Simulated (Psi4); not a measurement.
# PBE/6-31G(d) (spherical functions) run of C3H7B (SMILES C=CBC)

Aim: the energy change on altering one bond length of C3H7B at PBE/6-31G* (spherical functions), from 2 runs. 

Program for the calculation: Psi4 1.11.

1 further run of the same task is left out (set aside as unsound or not needed).

## 1. Starting point

C3H7B: 11 atoms, total charge 0, spin state singlet. SMILES: `C=CBC`. The shape is that of a PBE0-D4/def2-TZVP optimisation. This is one conformer, not always the lowest.

Bond lengths: C1–C2 1.337 Å, C2–B3 1.544 Å, B3–C4 1.560 Å, C1–H5 1.087 Å, C1–H6 1.087 Å, C2–H7 1.091 Å, B3–H8 1.203 Å, C4–H9 1.098 Å, C4–H10 1.090 Å, C4–H11 1.098 Å. Some angles: C1–C2–B3 121.1°, C2–B3–C4 121.9°, C1–C2–H7 117.6°, B3–C2–H7 121.2°, C2–C1–H5 123.0°, C2–C1–H6 120.6°, C2–B3–H8 116.7°, C4–B3–H8 121.5°, B3–C4–H9 109.7°, B3–C4–H10 115.5°.

## 2. Energy and gradient at PBE/6-31G(d) (spherical functions)

File calc.py:

```python
import psi4

psi4.set_memory('2200 MB')
psi4.set_num_threads(1)
psi4.core.set_output_file('output.dat', False)

mol = psi4.geometry("""
0 1
C
C 1 1.336913
B 2 1.544058 1 121.14888
C 3 1.56038 2 121.8707 1 179.43695
H 1 1.086979 2 123.02449 3 -179.72302
H 1 1.086633 5 116.42518 2 -179.87537
H 2 1.090512 1 117.61317 6 179.93623
H 3 1.203028 2 116.65593 7 179.70962
H 4 1.09793 3 109.73541 8 -122.82646
H 4 1.08995 9 108.39568 3 -126.93287
H 4 1.097989 10 108.38955 9 112.9385
symmetry c1
""")

psi4.set_options({
    'basis': '6-31G*',
    'puream': True,
    'e_convergence': 1e-09,
    'd_convergence': 1e-08,
    'scf_type': 'pk',
    'dft_radial_points': 99,
    'dft_spherical_points': 590,
})

result, w = psi4.gradient("pbe", molecule=mol, return_wfn=True)
psi4.oeprop(w, "QUADRUPOLE", "DIPOLE", "WIBERG_LOWDIN_INDICES")
print('gradient / Eh bohr^-1')
print(result.np.round(6))
print(f'energy = {w.energy():.10f} Eh')
```

Command:

```console
python calc.py
```

output.dat:

```text
[...]
  Running in c1 symmetry.
[...]
  Nuclear repulsion =   98.722262806250868
[...]
  Multiplicity = 1
[...]
  Nalpha       = 15
  Nbeta        = 15
[...]
    Number of basis functions: 70
[...]
   @RKS iter   1:  -142.66838975651532   -2.46409e-01   1.28151e-02 ADIIS/DIIS
[...]
   @RKS iter  11:  -143.12523284157271   -3.24860e-11   9.98204e-09 DIIS
[...]
    Orbital Energies [Eh]
    ---------------------
    Doubly Occupied:
       1A     -9.901021     2A     -9.871959     3A     -9.853665
       4A     -6.483188     5A     -0.688903     6A     -0.621100
       7A     -0.515521     8A     -0.432917     9A     -0.380936
      10A     -0.361603    11A     -0.345856    12A     -0.327517
      13A     -0.267540    14A     -0.257856    15A     -0.251254
[...]
  @RKS Final Energy:  -143.12523284157271
   => Energetics <=
    Nuclear Repulsion Energy =             98.7222628062508676
    One-Electron Energy =                -386.3101467834383698
    Two-Electron Energy =                 167.1832262852433644
    DFT Exchange-Correlation Energy =     -22.7205751496285728
    Empirical Dispersion Energy =           0.0000000000000000
    VV10 Nonlocal Energy =                  0.0000000000000000
    Total Energy =                       -143.1252328415727106
[...]
  -Total Gradient:
     Atom            X                  Y                   Z
    ------   -----------------  -----------------  -----------------
       1       -0.000076808477    -0.000739761726     0.011364201370
       2        0.000017599138     0.003132716247    -0.013642266891
       3        0.000051913150    -0.000027313090     0.000717286384
       4       -0.000008355946     0.000758279587     0.001944943049
       5        0.000017557116    -0.006032082075     0.005255075802
       6        0.000058795481     0.005943214965     0.004385804534
       7       -0.000028568890    -0.006794733304    -0.003549543455
       8        0.000010890423     0.004088430282     0.002532706945
       9        0.005367696730    -0.003494509321    -0.002884805554
      10        0.000001374699     0.006595444376    -0.003329354880
      11       -0.005411998834    -0.003429460343    -0.002794911178
[...]
 Multipole Moments:
 ------------------------------------------------------------------------------------
     Multipole            Electronic (a.u.)      Nuclear  (a.u.)        Total (a.u.)
 ------------------------------------------------------------------------------------
 L = 1.  Multiply by 2.5417464519 to convert [e a0] to [Debye]
 Dipole X            :         -0.0188720            0.0222185            0.0033464
 Dipole Y            :          0.3071500            0.0247934            0.3319434
 Dipole Z            :         -1.4001187            1.3290870           -0.0710317
 Magnitude           :                                                    0.3394748
 L = 2.  Multiply by 1.3450342976 to convert [e a0^2] to [Debye ang]
 Quadrupole XX       :        -25.1171221            5.3920233          -19.7250988
 Quadrupole XY       :          0.1957669           -0.1987545           -0.0029875
[...]
```

On the terminal:

```text
gradient / Eh bohr^-1
[[-7.7000e-05 -7.4000e-04  1.1364e-02]
 [ 1.8000e-05  3.1330e-03 -1.3642e-02]
 [ 5.2000e-05 -2.7000e-05  7.1700e-04]
 [-8.0000e-06  7.5800e-04  1.9450e-03]
 [ 1.8000e-05 -6.0320e-03  5.2550e-03]
 [ 5.9000e-05  5.9430e-03  4.3860e-03]
 [-2.9000e-05 -6.7950e-03 -3.5500e-03]
 [ 1.1000e-05  4.0880e-03  2.5330e-03]
 [ 5.3680e-03 -3.4950e-03 -2.8850e-03]
 [ 1.0000e-06  6.5950e-03 -3.3290e-03]
 [-5.4120e-03 -3.4290e-03 -2.7950e-03]]
energy = -143.1252328416 Eh
```

Wall time 28 s (1 thread of Intel Xeon Platinum 8259CL at 2.50GHz (Skylake/Cascade Lake), shared host); peak memory 1.4 GiB.

## 3. The distorted shape at the same level

File calc.in:

```
memory 2200 MB

molecule mol {
  0 1
  C     -1.765140     0.363114     1.124567
  C     -0.896740    -0.158386     0.252067
  B      0.602860     0.205914     0.303067
  C      1.633060    -0.402586    -0.698533
  H     -2.825640     0.124714     1.119267
  H     -1.429740     1.059014     1.888767
  H     -1.285040    -0.852486    -0.494033
  H      0.940560     0.983914     1.156267
  H      1.279900    -0.144300    -1.882900
  H      2.664160    -0.074386    -0.567733
  H      1.607760    -1.498486    -0.635733
  symmetry c1
  no_reorient
  no_com
}

set basis 6-31G*
set reference rks
set puream true
set e_convergence 1e-09
set d_convergence 1e-08
set scf_type pk
set dft_radial_points 99
set dft_spherical_points 590

e_tot, wfn = gradient('pbe', return_wfn=True)
oeprop(wfn, 'DIPOLE', 'QUADRUPOLE', 'MAYER_INDICES')
```

Command:

```console
psi4 -i calc.in -o calc.out -n 1
```

calc.out, cut to the lines that bear on the results:

```text
[...]
  Running in c1 symmetry.
[...]
  Nuclear repulsion =   98.188331170126943
[...]
  Multiplicity = 1
[...]
  Nalpha       = 15
  Nbeta        = 15
[...]
    Number of basis functions: 70
[...]
   @RKS iter   1:  -142.65840860926917   -2.82488e-01   1.27093e-02 ADIIS/DIIS
[...]
   @RKS iter  12:  -143.11532983410930   -2.01794e-12   6.00515e-09 DIIS
[...]
    Orbital Energies [Eh]
    ---------------------
    Doubly Occupied:
       1A     -9.900770     2A     -9.871864     3A     -9.870158
       4A     -6.483954     5A     -0.688675     6A     -0.612446
       7A     -0.514953     8A     -0.432623     9A     -0.380985
      10A     -0.361010    11A     -0.335204    12A     -0.325024
      13A     -0.268453    14A     -0.257915    15A     -0.250650
[...]
  @RKS Final Energy:  -143.11532983410930
   => Energetics <=
    Nuclear Repulsion Energy =             98.1883311701269434
    One-Electron Energy =                -385.2697062703724669
    Two-Electron Energy =                 166.6360287595445584
    DFT Exchange-Correlation Energy =     -22.6699834934083455
    Empirical Dispersion Energy =           0.0000000000000000
    VV10 Nonlocal Energy =                  0.0000000000000000
    Total Energy =                       -143.1153298341093034
[...]
  -Total Gradient:
     Atom            X                  Y                   Z
    ------   -----------------  -----------------  -----------------
       1        0.007907454115    -0.003963425865    -0.007232648352
       2       -0.011310031472     0.004007162282     0.007139956884
       3        0.001958925633    -0.001188937377     0.002655244486
       4        0.017535896185    -0.013205220263     0.052275360665
       5        0.007881297603     0.000967359590    -0.000771008009
       6       -0.001514792823    -0.004812608048    -0.005411619032
       7        0.002584109621     0.004767019934     0.005310565223
       8       -0.001860280934    -0.002849772482    -0.003357481289
       9       -0.017059043023     0.012497652556    -0.055692865162
      10       -0.006633005998    -0.002832730307     0.002196130950
      11        0.000508894295     0.006613165614     0.002889045571
[...]
```

Run time: 30 s. Hardware: 1 thread of Intel Xeon Platinum 8259CL at 2.50GHz (Skylake/Cascade Lake), shared host; peak memory 1.3 GiB.

## 4. Summary of results

At PBE/6-31G* (spherical functions):

| quantity | value |
| --- | --- |
| first shape: total energy | -143.12523 Eh |
| first shape: dipole moment | 0.86 D |
| first shape: HOMO energy | -6.84 eV |
| first shape: LUMO energy | -2.23 eV |
| first shape: HOMO–LUMO gap | 4.61 eV |
| first shape: largest force on an atom | 0.720 eV/Å |
| distorted shape: total energy | -143.11533 Eh |
| distorted shape: dipole moment | 0.81 D |
| distorted shape: HOMO energy | -6.82 eV |
| distorted shape: LUMO energy | -2.25 eV |
| distorted shape: HOMO–LUMO gap | 4.57 eV |
| distorted shape: largest force on an atom | 3.063 eV/Å |
| energy change with the C4–H9 bond stretched from 1.098 to 1.263 Å | 0.269 eV |

What this shows: With the C4–H9 bond stretched from 1.098 to 1.263 Å the energy rises by 0.27 eV (26.0 kJ/mol). The first shape isn't relaxed at this level, so the change isn't measured from a minimum. The largest force (first shape) is 0.72 eV/Å: the shape isn't a stationary point for this species at this level.
